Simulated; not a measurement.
# Ga3B: structure types compared

2 trial structures of Ga3B are relaxed, then compared.

Method: DFT PBE, scalar-relativistic, plane waves, PAW.

1 further run of the same task is left out (it didn't finish).

## 1. The structure to begin with

The structure is tetragonal, space group I4/mmm (No. 139). The conventional cell has a = 3.762 Å, b = 3.762 Å, c = 8.403 Å, α = 90.00°, β = 90.00°, γ = 90.00°. Around Ga (site symmetry 4/mmm) lie 4 B at 2.66 Å and 8 Ga at 2.82 Å. Ga (site symmetry -4m2) has 8 Ga at 2.66 to 2.82 Å and 4 B at 2.82 Å as nearest neighbours. B (site symmetry 4/mmm) has 12 Ga at 2.66 to 2.82 Å as nearest neighbours.

As a file:

```cif
data_structure
_symmetry_space_group_name_H-M 'I4/mmm'
_symmetry_Int_Tables_number 139
_cell_length_a 3.7617
_cell_length_b 3.7617
_cell_length_c 8.4027
_cell_angle_alpha 90.000
_cell_angle_beta 90.000
_cell_angle_gamma 90.000
_cell_volume 118.90
loop_
_atom_site_label
_atom_site_type_symbol
_atom_site_symmetry_multiplicity
_atom_site_Wyckoff_symbol
_atom_site_fract_x
_atom_site_fract_y
_atom_site_fract_z
_atom_site_occupancy
Ga1 Ga 2 b 0.50000 0.50000 0.00000 1
Ga2 Ga 4 d 0.50000 0.00000 0.25000 1
B1 B 2 a 0.00000 0.00000 0.00000 1
```

This is candidate A: TiAl3 (D0_22) type (I4/mmm, No. 139).

## 2. Quick check of gap, pressure and forces (candidate A)

input.yaml

```yaml
crystal:
  lattice:
    - [-1.8808301631, 1.8808301631, 4.2013349098]
    - [1.8808301631, -1.8808301631, 4.2013349098]
    - [1.8808301631, 1.8808301631, -4.2013349098]
  atoms:
    - { symbol: Ga, position: [0.5, 0.5, 0.0] }
    - { symbol: Ga, position: [0.25, 0.75, 0.5] }
    - { symbol: Ga, position: [0.75, 0.25, 0.5] }
    - { symbol: B, position: [0.0, 0.0, 0.0] }
basis:
  ecutwfc: 420
kpoints:
  mp_grid: { grid: [6, 6, 6] }
hamiltonian:
  xc: pbe
scf:
  occupations: { method: gaussian, width: 0.1 }
  lower_state_search: "off"
output:
  forces: true
  stress: true
  eigenvalues: true
```

On the command line:

```
$ dft run input.yaml --threads 1 --pin off --max-ram 2560MiB --backend cpu --events-out ev --progress --plain --runs-dir out
```

Output, cut to the lines that bear on the results:

```text
Warning: RAYON_NUM_THREADS=1 ignored (pool sized by the plan → 1); use --threads N
[...]
Pseudopotentials: kind: paw
Pseudopotential: Ga, paw, valence charge 13, recommended cutoff 420 eV (normal), Ga.paw
Pseudopotential: B, paw, valence charge 3, recommended cutoff 420 eV (normal), B.paw
Functional definition: PBE
[...]
Crystal: 4 atoms, lattice volume = 59.449 Å³
Basis set: ecut = 420 eV, 1179 PW (Γ), exchange–correlation on 72×72×72 points (8 copies of the dense FFT grid, shifted against one another)
Bands: 26, of which v1, the nominal top of the filled ones, is band 21 counted from 1 (20 counted from 0)
Symmetry: 16 space group operations
Space group: I4/mmm (ITA 139), of the structure as read, at distance tolerance 3.9e-5 Å
[...]
SCF converged after 6 iterations
Free energy (F): -11502.029413 eV
[...]
E sigma→0 (E₀):  -11502.023671 eV
Entropy (-TS):   -0.011484 eV (-2.871 meV/atom)
Fermi energy:    10.737556 eV
[...]
--- Forces (eV/Å), atoms counted from 1 ---
  atom   1  Ga    -0.00000000    -0.00000000     0.00000000
  atom   2  Ga     0.00000000     0.00000000     0.00000000
  atom   3  Ga     0.00000000     0.00000000     0.00000000
  atom   4  B     -0.00000000     0.00000000    -0.00000000
[...]
--- Stress (GPa, compression-positive) ---
        0.657767       0.000000       0.000000
        0.000000       0.657767       0.000000
       -0.000000       0.000000       8.174016
  P = ⅓ Tr σ = 3.1632 GPa (31.632 kbar)
--- Band table (eV; the first three rows and the last of 30) ---
[... band rows left out ...]
[...]
```

Run time: 3.1 s. Hardware: 1 thread of Intel Xeon Platinum 8259CL at 2.50GHz (Skylake/Cascade Lake), shared host; peak memory 0.42 GiB.

The probe gives pressure 3.2 GPa, largest force 0.00 eV/Å, gap on this mesh none (metal). By this gap the next run takes a mesh of 18×18×18.

## 3. The relaxation (candidate A)

Changes to input.yaml since step 2:

```diff
@@ -13,3 +13,3 @@
 kpoints:
-  mp_grid: { grid: [6, 6, 6] }
+  mp_grid: { grid: [18, 18, 18] }
 hamiltonian:
@@ -18,3 +18,2 @@
   occupations: { method: gaussian, width: 0.1 }
-  lower_state_search: "off"
 output:
@@ -23 +22,6 @@
   eigenvalues: true
+relax:
+  adjacent_minimum: "off"
+  f_tol: 0.01
+  max_steps: 80
+  cell: { stress_tol: 0.05 }
```

On the command line:

```
$ dft run input.yaml --threads 1 --pin off --max-ram 2560MiB --backend cpu --events-out ev --progress --plain --runs-dir out
```

Output:

```text
Warning: RAYON_NUM_THREADS=1 ignored (pool sized by the plan → 1); use --threads N
Engine: dft, x86_64-unknown-linux-gnu
[... 4 set-up lines as earlier in the session ...]
  parameter kappa = 0.804
  parameter beta = 0.06672455060314922
  exchange = pbe_x(kappa = kappa, mu = beta*pi^2/3)
  correlation = pbe_c(beta = beta)
Crystal: 4 atoms, lattice volume = 59.449 Å³
Basis set: ecut = 420 eV, 1179 PW (Γ), exchange–correlation on 72×72×72 points (8 copies of the dense FFT grid, shifted against one another)
Bands: 26, of which v1, the nominal top of the filled ones, is band 21 counted from 1 (20 counted from 0)
[... 2 set-up lines as earlier in the session ...]
k-points: 480 of 5832
Non-local potential: Ga, projectors of the file, l = 0: 2, l = 1: 2, l = 2: 3, l = 3: 1
Non-local potential: B, projectors of the file, l = 0: 2, l = 1: 2, l = 2: 1
PAW form: soft (Blöchl's): semilocal exchange-correlation on the pseudo side does not see the compensation charge
PAW one-centre angular grid: Ga, 590 points (default); XC on 64 Gauss nodes
PAW one-centre angular grid: B, 110 points (default); XC on 64 Gauss nodes
Initial density: superposition of atomic densities (neutral atoms: chi_scale 0, normalization atom), corrected by the library's trained network
Initial wavefunctions: pseudopotential atomic-orbital guess
Functional: x = pbe(κ = 0.804, μ = 0.2195149727645171), c = pbe(β = 0.06672455060314922)
SCF iter   1: F=—  HF=-11502.037765 eV  |F-HF|=—  |Δ(HF+E_count)|=         —  Δρ=1.52e-3  dr2=9.29e-4  ethr=1.77e-3  ⟨swp⟩=5.3  Hψ=48703  notcnv=0
preconditioner: auto → Kerker (q_TF=auto, 2.575 Å⁻¹)  [metal: Δε(μ)=0.014 eV  Ē_g=15.118 eV  σ=0.100 eV  W_gap=0.08  n_scr=14 (ndim 8)  ℏωp=31.2 eV  f_vac=0.000  D(μ)=1.16/eV (n_scr^D=10)]
SCF iter   2: F=—  HF=-11502.036601 eV  |F-HF|=—  |Δ(HF+E_count)|=   1.16e-3  Δρ=6.57e-4  dr2=2.27e-4  ethr=2.21e-6  ⟨swp⟩=2.0  Hψ=25080  notcnv=0  defer=1
SCF iter   3: F=—  HF=-11502.036634 eV  |F-HF|=—  |Δ(HF+E_count)|=   3.32e-5  Δρ=4.42e-4  dr2=1.22e-4  ethr=5.40e-7  ⟨swp⟩=2.0  Hψ=19340  notcnv=0  defer=1
SCF iter   4: F=—  HF=-11502.036655 eV  |F-HF|=—  |Δ(HF+E_count)|=   2.11e-5  Δρ=9.22e-5  dr2=8.42e-6  ethr=2.89e-7  ⟨swp⟩=2.0  Hψ=14726  notcnv=0  defer=1
SCF iter   5: F=—  HF=-11502.036654 eV  |F-HF|=—  |Δ(HF+E_count)|=   1.69e-6  Δρ=6.15e-5  dr2=1.37e-6  ethr=2.00e-8  ⟨swp⟩=2.0  Hψ=22221  notcnv=0  defer=1
SCF iter   6: F=—  HF=-11502.036653 eV  |F-HF|=—  |Δ(HF+E_count)|=   7.88e-7  Δρ=2.24e-5  dr2=1.93e-7  ethr=3.26e-9  ⟨swp⟩=2.0  Hψ=20778  notcnv=0  defer=1
SCF iter   7: F=-11502.036653 eV  HF=-11502.036653 eV  |F-HF|=2.37e-8  |Δ(HF+E_count)|=   1.51e-7  Δρ=6.46e-6  dr2=2.01e-8  ethr=2.38e-10  ⟨swp⟩=5.6  Hψ=50719  notcnv=0
SCF 1 converged in 7 iterations: F = -11502.036653 eV  dr2 = 2.01e-8
relax step   1: F+E_penalty+E_count = -11502.03665283 eV  Δ(F+E_penalty+E_count) = +0.000e0 eV  max|allowed force component| = 6.505e-18 eV/Å  Δτ_max = 0.0000 Å  P = +2.611 GPa  Ω = 59.449 Å³  (7 SCF iters, dr2 threshold 1.00e-7 eV, accepted)
Crystal: 4 atoms, lattice volume = 61.765 Å³
Basis set: ecut = 420 eV, 1211 PW (Γ), exchange–correlation on 72×72×72 points (8 copies of the dense FFT grid, shifted against one another)
Initial density: handed on by an earlier stage of this run
Initial wavefunctions: those handed on with the density
iter 1 solved again at ethr=1.23e-5 eV; its pass at ethr=3.10e-3 eV (dr2=5.15e-3 eV) is discarded
SCF iter   1: F=—  HF=-11502.060467 eV  |F-HF|=—  |Δ(HF+E_count)|=         —  Δρ=2.07e-3  dr2=5.23e-3  ethr=1.23e-5  ⟨swp⟩=2.1  Hψ=70257  notcnv=0
preconditioner: auto → Kerker (q_TF=auto, 2.558 Å⁻¹)  [metal: Δε(μ)=0.003 eV  Ē_g=14.986 eV  σ=0.100 eV  W_gap=0.02  n_scr=14 (ndim 8)  ℏωp=30.6 eV  f_vac=0.000  D(μ)=1.26/eV (n_scr^D=10)]
SCF iter   2: F=—  HF=-11502.059424 eV  |F-HF|=—  |Δ(HF+E_count)|=   1.04e-3  Δρ=1.10e-3  dr2=1.13e-3  ethr=1.23e-5  ⟨swp⟩=1.6  Hψ=12954  notcnv=0
SCF iter   3: F=—  HF=-11502.059206 eV  |F-HF|=—  |Δ(HF+E_count)|=   2.18e-4  Δρ=4.12e-4  dr2=1.14e-4  ethr=2.69e-6  ⟨swp⟩=2.6  Hψ=22326  notcnv=0
SCF iter   4: F=—  HF=-11502.059160 eV  |F-HF|=—  |Δ(HF+E_count)|=   4.54e-5  Δρ=2.06e-4  dr2=2.10e-5  ethr=2.71e-7  ⟨swp⟩=2.0  Hψ=21302  notcnv=0
SCF iter   5: F=—  HF=-11502.059159 eV  |F-HF|=—  |Δ(HF+E_count)|=   6.84e-7  Δρ=3.69e-5  dr2=5.10e-7  ethr=5.01e-8  ⟨swp⟩=2.0  Hψ=22382  notcnv=0
SCF iter   6: F=-11502.059159 eV  HF=-11502.059160 eV  |F-HF|=7.93e-9  |Δ(HF+E_count)|=   3.85e-8  Δρ=5.76e-6  dr2=2.41e-8  ethr=9.52e-10  ⟨swp⟩=5.0  Hψ=48286  notcnv=0
SCF 2 converged in 6 iterations: F = -11502.059159 eV  dr2 = 2.41e-8
relax step   2: F+E_penalty+E_count = -11502.05915950 eV  Δ(F+E_penalty+E_count) = -2.251e-2 eV  max|allowed force component| = 8.240e-18 eV/Å  Δτ_max = 0.0000 Å  P = -0.063 GPa  Ω = 61.765 Å³  energy of the carried Pulay correction = -1.185e-3 eV  (6 SCF iters, dr2 threshold 4.00e-7 eV, accepted)
Crystal: 4 atoms, lattice volume = 61.914 Å³
Basis set: ecut = 420 eV, 1203 PW (Γ), exchange–correlation on 72×72×72 points (8 copies of the dense FFT grid, shifted against one another)
iter 1 solved again at ethr=2.63e-7 eV; its pass at ethr=3.10e-3 eV (dr2=1.10e-4 eV) is discarded
SCF iter   1: F=—  HF=-11502.061590 eV  |F-HF|=—  |Δ(HF+E_count)|=         —  Δρ=4.45e-4  dr2=1.25e-4  ethr=2.63e-7  ⟨swp⟩=3.0  Hψ=71288  notcnv=0
preconditioner: auto → Kerker (q_TF=auto, 2.557 Å⁻¹)  [metal: Δε(μ)=0.004 eV  Ē_g=14.937 eV  σ=0.100 eV  W_gap=0.02  n_scr=14 (ndim 8)  ℏωp=30.6 eV  f_vac=0.000  D(μ)=1.41/eV (n_scr^D=10)]
SCF iter   2: F=—  HF=-11502.061579 eV  |F-HF|=—  |Δ(HF+E_count)|=   1.11e-5  Δρ=2.92e-4  dr2=5.64e-5  ethr=2.63e-7  ⟨swp⟩=1.0  Hψ=12480  notcnv=0
SCF iter   3: F=—  HF=-11502.061570 eV  |F-HF|=—  |Δ(HF+E_count)|=   9.07e-6  Δρ=4.87e-5  dr2=8.00e-7  ethr=1.34e-7  ⟨swp⟩=2.0  Hψ=14110  notcnv=0
SCF iter   4: F=-11502.061570 eV  HF=-11502.061570 eV  |F-HF|=2.77e-7  |Δ(HF+E_count)|=   1.24e-7  Δρ=1.41e-5  dr2=9.32e-8  ethr=9.52e-10  ⟨swp⟩=6.1  Hψ=60264  notcnv=0
SCF 3 converged in 4 iterations: F = -11502.061570 eV  dr2 = 9.32e-8
relax step   3: F+E_penalty+E_count = -11502.06156974 eV  Δ(F+E_penalty+E_count) = -2.410e-3 eV  max|allowed force component| = 3.469e-18 eV/Å  Δτ_max = 0.0000 Å  P = -0.188 GPa  Ω = 61.914 Å³  energy of the carried Pulay correction = -1.265e-3 eV  (4 SCF iters, dr2 threshold 4.00e-7 eV, accepted)
[... 11 lines left out ...]
relax step   4: F+E_penalty+E_count = -11502.07592096 eV  Δ(F+E_penalty+E_count) = -1.435e-2 eV  max|allowed force component| = 7.806e-18 eV/Å  Δτ_max = 0.0000 Å  P = -0.274 GPa  Ω = 62.122 Å³  energy of the carried Pulay correction = -1.410e-3 eV  (6 SCF iters, dr2 threshold 4.00e-7 eV, accepted)
[... 9 lines left out ...]
relax step   5: F+E_penalty+E_count = -11502.07453542 eV  Δ(F+E_penalty+E_count) = +1.386e-3 eV  max|allowed force component| = 5.638e-18 eV/Å  Δτ_max = 0.0000 Å  P = +0.055 GPa  Ω = 61.943 Å³  energy of the carried Pulay correction = -1.334e-3 eV  (5 SCF iters, dr2 threshold 3.08e-7 eV, rejected (line search))
[... 13 lines left out ...]
relax step   6: F+E_penalty+E_count = -11502.07632996 eV  Δ(F+E_penalty+E_count) = -4.090e-4 eV  max|allowed force component| = 6.939e-18 eV/Å  Δτ_max = 0.0000 Å  P = -0.043 GPa  Ω = 61.927 Å³  energy of the carried Pulay correction = -1.316e-3 eV  (9 SCF iters, accepted)
[... 11 lines left out ...]
relax step   7: F+E_penalty+E_count = -11502.07852662 eV  Δ(F+E_penalty+E_count) = -2.197e-3 eV  max|allowed force component| = 6.939e-18 eV/Å  Δτ_max = 0.0000 Å  P = -0.009 GPa  Ω = 61.927 Å³  stress off target by 6.75e-2 GPa  SCF on the basis re-selected at this cell (its energy is not comparable with the rows above)  (7 SCF iters)
[... 10 lines left out ...]
relax step   8: F+E_penalty+E_count = -11502.07855688 eV  Δ(F+E_penalty+E_count) = -3.026e-5 eV  max|allowed force component| = 3.036e-18 eV/Å  Δτ_max = 0.0000 Å  P = -0.007 GPa  Ω = 61.941 Å³  energy of the carried Pulay correction = -4.757e-6 eV  (5 SCF iters, dr2 threshold 1.14e-8 eV, accepted)
iter 1 solved again at ethr=6.56e-8 eV; its pass at ethr=3.10e-3 eV (dr2=2.75e-5 eV) is discarded
SCF iter   1: F=—  HF=-11502.078560 eV  |F-HF|=—  |Δ(HF+E_count)|=         —  Δρ=2.15e-6  dr2=8.93e-10  ethr=6.56e-8  ⟨swp⟩=2.9  Hψ=77768  notcnv=0
eigensolver tolerance schedule: the retry pair's looser diagonalisation over-reported the residual by 30833.70 of it (diagonalisation noise at 1.87 of the residual, at the tolerance the schedule requests for it); recorded, not acted on — ethr = c·dr2/N_el stays at c = 1.0e-1
preconditioner: auto → Kerker (q_TF=auto, 2.557 Å⁻¹)  [metal: Δε(μ)=0.010 eV  Ē_g=14.942 eV  σ=0.100 eV  W_gap=0.06  n_scr=14 (ndim 8)  ℏωp=30.6 eV  f_vac=0.000  D(μ)=1.36/eV (n_scr^D=10)]
SCF iter   2: F=—  HF=-11502.078563 eV  |F-HF|=—  |Δ(HF+E_count)|=   3.34e-6  Δρ=1.33e-6  dr2=4.32e-10  ethr=2.13e-12  ⟨swp⟩=3.0  Hψ=30431  notcnv=0
SCF iter   3: F=—  HF=-11502.078563 eV  |F-HF|=—  |Δ(HF+E_count)|=  4.15e-10  Δρ=6.92e-7  dr2=1.59e-10  ethr=1.03e-12  ⟨swp⟩=2.6  Hψ=21934  notcnv=0
SCF iter   4: F=-11502.078563 eV  HF=-11502.078563 eV  |F-HF|=1.82e-11  |Δ(HF+E_count)|=  7.09e-11  Δρ=2.16e-7  dr2=1.48e-11  ethr=1.00e-12  ⟨swp⟩=3.0  Hψ=52960  notcnv=0
SCF 9 converged in 4 iterations: F = -11502.078563 eV  dr2 = 1.48e-11
relax step   9: F+E_penalty+E_count = -11502.07856311 eV  Δ(F+E_penalty+E_count) = -6.233e-6 eV  max|allowed force component| = 2.168e-18 eV/Å  Δτ_max = 0.0000 Å  P = -0.008 GPa  Ω = 61.941 Å³  stress off target by 9.04e-3 GPa  SCF on the basis re-selected at this cell (its energy is not comparable with the rows above)  (4 SCF iters)
basis re-selected at this cell: Δ(F+E_penalty+E_count) = -6.233e-6 eV, ΔP = -0.000 GPa vs the last step (what re-selecting the basis moved, of the pressure what is left beyond the Pulay correction that the steps carried, after the strain that the cell walked since its last selection, with what the two solves' SCF thresholds leave and, on support functions, any second-order correction that the steps lacked; it is no measure of the basis error at this ecutwfc). This SCF's stress stands 9.04e-3 GPa from its target on what of the cell is left free (relax.cell.stress_tol is 5.00e-2 GPa) and its largest allowed force component is 2.17e-18 eV/Å (relax.f_tol is 1.00e-2 eV/Å): within both
SCF converged after 4 iterations
Free energy (F): -11502.078563 eV
Harris-Foulkes:  -11502.078563 eV  (|F-HF|=1.82e-11)
Internal energy: -11502.071753 eV  (E = F + TS)
E sigma→0 (E₀):  -11502.075158 eV
Entropy (-TS):   -0.006810 eV (-1.702 meV/atom)
Fermi energy:    10.124603 eV
--- Per-component energies (eV) ---
  E_band       = -77.319587
  E_kinetic    = 383.569896
  E_local      = -5529.154341  (includes V_loc(G=0)·N_el)
  E_nonlocal   = 1283.088560
  E_hartree    = 2609.375391
  E_xc         = -237.827859
  E_vxc        = -209.624472  (∫ρ·V_xc dr)
  E_paw        = -6037.627640  (= ΣΔE_a)
  E_vpaw       = -1223.949941  (= ΣTr[D̂ρ^β])
  E_aug_tail   = -0.000377  (compensation charges beyond the density's cutoff)
  E_ewald      = -3973.495384
  E_smearing   = -0.006810  (= −TS)
  E_closure    = -0.000000  (closes the sum)
  Σ components = -11502.078563   (vs F -11502.078563, Δ=0.00e0)
--- Forces (eV/Å), atoms counted from 1 ---
  atom   1  Ga     0.00000000     0.00000000    -0.00000000
  atom   2  Ga     0.00000000    -0.00000000     0.00000000
  atom   3  Ga     0.00000000    -0.00000000     0.00000000
  atom   4  B     -0.00000000     0.00000000     0.00000000
  max |Σ_I F_I| component: 5.20e-18 eV/Å
--- Stress (GPa, compression-positive) ---
       -0.009040       0.000000       0.000000
        0.000000      -0.009040      -0.000000
       -0.000000      -0.000000      -0.004440
  P = ⅓ Tr σ = -0.0075 GPa (-0.075 kbar)
--- Band table (eV; the first three rows and the last of 480) ---
  k-point 0: bands = ["-5.2411", "-5.0987", "-5.0574", "-4.9094", "-4.9094", "-4.7560", "-4.7560", "-4.6985", "-4.6584", "-4.6483", "-4.5963", "-4.5853", "-4.5853", "-4.5581", "-4.3819", "-1.7554", "5.1500", "5.7445", "9.7253", "9.7253", "10.0693", "10.3736", "10.3736", "11.3444", "12.2958", "13.5906"]
  k-point 1: bands = ["-5.2308", "-5.0891", "-5.0493", "-4.9137", "-4.9022", "-4.7592", "-4.7566", "-4.6958", "-4.6632", "-4.6463", "-4.5975", "-4.5922", "-4.5849", "-4.5637", "-4.3966", "-1.6884", "5.2031", "5.8215", "8.9373", "9.4667", "9.5990", "9.8864", "10.9545", "12.2689", "12.8398", "13.9019"]
  k-point 2: bands = ["-5.2042", "-5.0612", "-5.0234", "-4.9253", "-4.8813", "-4.7700", "-4.7591", "-4.6886", "-4.6766", "-4.6409", "-4.6101", "-4.6011", "-4.5875", "-4.5795", "-4.4349", "-1.4866", "5.3617", "6.0510", "8.1131", "8.6272", "8.8753", "9.0355", "12.0405", "13.6875", "13.8311", "14.6244"]
  k-point 479: bands = ["-5.2374", "-5.1377", "-5.0332", "-4.9869", "-4.9869", "-4.7774", "-4.6776", "-4.6776", "-4.6697", "-4.6000", "-4.5730", "-4.5730", "-4.5619", "-4.5310", "-4.3819", "-0.1804", "0.3094", "8.2364", "8.2364", "9.4026", "10.5767", "12.5827", "13.1065", "13.1065", "14.4938", "15.4948"]
--- Relaxed structure (7 steps of the walk, 6 accepted, 2 SCFs on fresh bases) ---
  F+E_penalty+E_count = -11502.07856311 eV   max|allowed force component| = 2.168e-18 eV/Å   (the final SCF, on the basis selected at the relaxed cell)
  cell:  # Å, volume = 61.9408 Å³
    - [-1.841812265628383, 1.841812265628383, 4.5648457917301615]
    - [1.841812265628383, -1.841812265628383, 4.5648457917301615]
    - [1.841812265628383, 1.841812265628383, -4.5648457917301615]
  atoms:
    - { symbol: Ga, position: [0.49999999999999994, 0.49999999999999994, 2.239635009090655e-33] }
    - { symbol: Ga, position: [0.24999999999999994, 0.75, 0.49999999999999994] }
    - { symbol: Ga, position: [0.75, 0.24999999999999994, 0.49999999999999994] }
    - { symbol: B, position: [5.4266310773165386e-36, 7.930852137175326e-34, 7.356596664662976e-34] }
```

Wall time 8.3 min (1 thread of Intel Xeon Platinum 8259CL at 2.50GHz (Skylake/Cascade Lake), shared host); peak memory 0.9 GiB.

Step by step:

```csv
step,E - E(step 1) (eV/cell),largest force component (eV/Å),pressure (GPa),volume (Å³)
1,0.0000,0.0000,2.61,59.45
2,-0.0225,0.0000,-0.06,61.77
3,-0.0249,0.0000,-0.19,61.91
4,-0.0393,0.0000,-0.27,62.12
5,-0.0379,0.0000,0.05,61.94
6,-0.0397,0.0000,-0.04,61.93
7,-0.0419,0.0000,-0.01,61.93
8,-0.0419,0.0000,-0.01,61.94
9,-0.0419,0.0000,-0.01,61.94
```

Step 1 is the start. Steps 7, 9 each repeat the geometry before them on a plane-wave basis chosen anew, so the energy can jump there without any move. Step 5 was tried and not accepted.

Lengths and angles in the start's conventional setting:

|  | before | after | change |
| --- | --- | --- | --- |
| a (Å) | 3.762 | 3.684 | -2.1 % |
| b (Å) | 3.762 | 3.684 | -2.1 % |
| c (Å) | 8.403 | 9.130 | +8.7 % |
| volume (Å³/atom) | 14.86 | 15.49 | +4.2 % |
| shortest distance (Å) | 2.660 | 2.605 | -2.1 % |
| space group (0.01 Å) | I4/mmm | I4/mmm | same |

Forces and stress were held to the start's 16 operations: a distortion of lower symmetry was not tested.

## 4. Candidate B: BiF3 (D0_3) type (Fm-3m, No. 225)

Symmetry: Fm-3m, No. 225, cubic system. Conventional cell: a = 6.467 Å, b = 6.467 Å, c = 6.467 Å, α = 90.00°, β = 90.00°, γ = 90.00°. Around Ga (site symmetry m-3m) lie 8 Ga at 2.80 Å. Ga (site symmetry -43m) has 4 Ga at 2.80 Å and 4 B at 2.80 Å as nearest neighbours. B (site symmetry m-3m) is surrounded by 8 Ga at 2.80 Å.

```cif
data_structure
_symmetry_space_group_name_H-M 'P 1'
_symmetry_Int_Tables_number 1
_cell_length_a 4.5732
_cell_length_b 4.5732
_cell_length_c 4.5732
_cell_angle_alpha 60.000
_cell_angle_beta 60.000
_cell_angle_gamma 60.000
_cell_volume 67.63
loop_
_atom_site_label
_atom_site_type_symbol
_atom_site_fract_x
_atom_site_fract_y
_atom_site_fract_z
_atom_site_occupancy
Ga1 Ga 0.50000 0.50000 0.50000 1
Ga2 Ga 0.25000 0.25000 0.25000 1
Ga3 Ga 0.75000 0.75000 0.75000 1
B1 B 0.00000 0.00000 0.00000 1
```

## 5. Probe: one point at the start (candidate B)

input.yaml

```yaml
crystal:
  lattice:
    - [0.0, 3.2337212093, 3.2337212093]
    - [3.2337212093, 0.0, 3.2337212093]
    - [3.2337212093, 3.2337212093, 0.0]
  atoms:
    - { symbol: Ga, position: [0.5, 0.5, 0.5] }
    - { symbol: Ga, position: [0.25, 0.25, 0.25] }
    - { symbol: Ga, position: [0.75, 0.75, 0.75] }
    - { symbol: B, position: [0.0, 0.0, 0.0] }
basis:
  ecutwfc: 420
kpoints:
  mp_grid: { grid: [6, 6, 6] }
hamiltonian:
  xc: pbe
scf:
  occupations: { method: gaussian, width: 0.1 }
  lower_state_search: "off"
output:
  forces: true
  stress: true
  eigenvalues: true
```

On the command line:

```
$ dft run input.yaml --threads 1 --pin off --max-ram 2560MiB --backend cpu --events-out ev --progress --plain --runs-dir out
```

Output, cut to the lines that bear on the results:

```text
Warning: RAYON_NUM_THREADS=1 ignored (pool sized by the plan → 1); use --threads N
[...]
[... 4 set-up lines as earlier in the session ...]
[...]
Crystal: 4 atoms, lattice volume = 67.630 Å³
[...]
  atom   1  Ga     0.00000000    -0.00000000    -0.00000000
  atom   2  Ga    -0.00000000     0.00000000    -0.00000000
  atom   3  Ga     0.00000000    -0.00000000    -0.00000000
  atom   4  B     -0.00000000    -0.00000000    -0.00000000
[...]
--- Stress (GPa, compression-positive) ---
       -3.381108       0.000000       0.000000
        0.000000      -3.381108       0.000000
        0.000000       0.000000      -3.381108
  P = ⅓ Tr σ = -3.3811 GPa (-33.811 kbar)
--- Band table (eV; the first three rows and the last of 16) ---
[... band rows left out ...]
[...]
```

It took 2.3 s on 1 thread of Intel Xeon Platinum 8259CL at 2.50GHz (Skylake/Cascade Lake), shared host; peak memory 0.39 GiB.

Read-out: pressure -3.4 GPa, largest force 0.00 eV/Å, gap on this mesh none (metal). The gap decides the next run's mesh: 12×12×12 points.

[end of part 1 of 3]
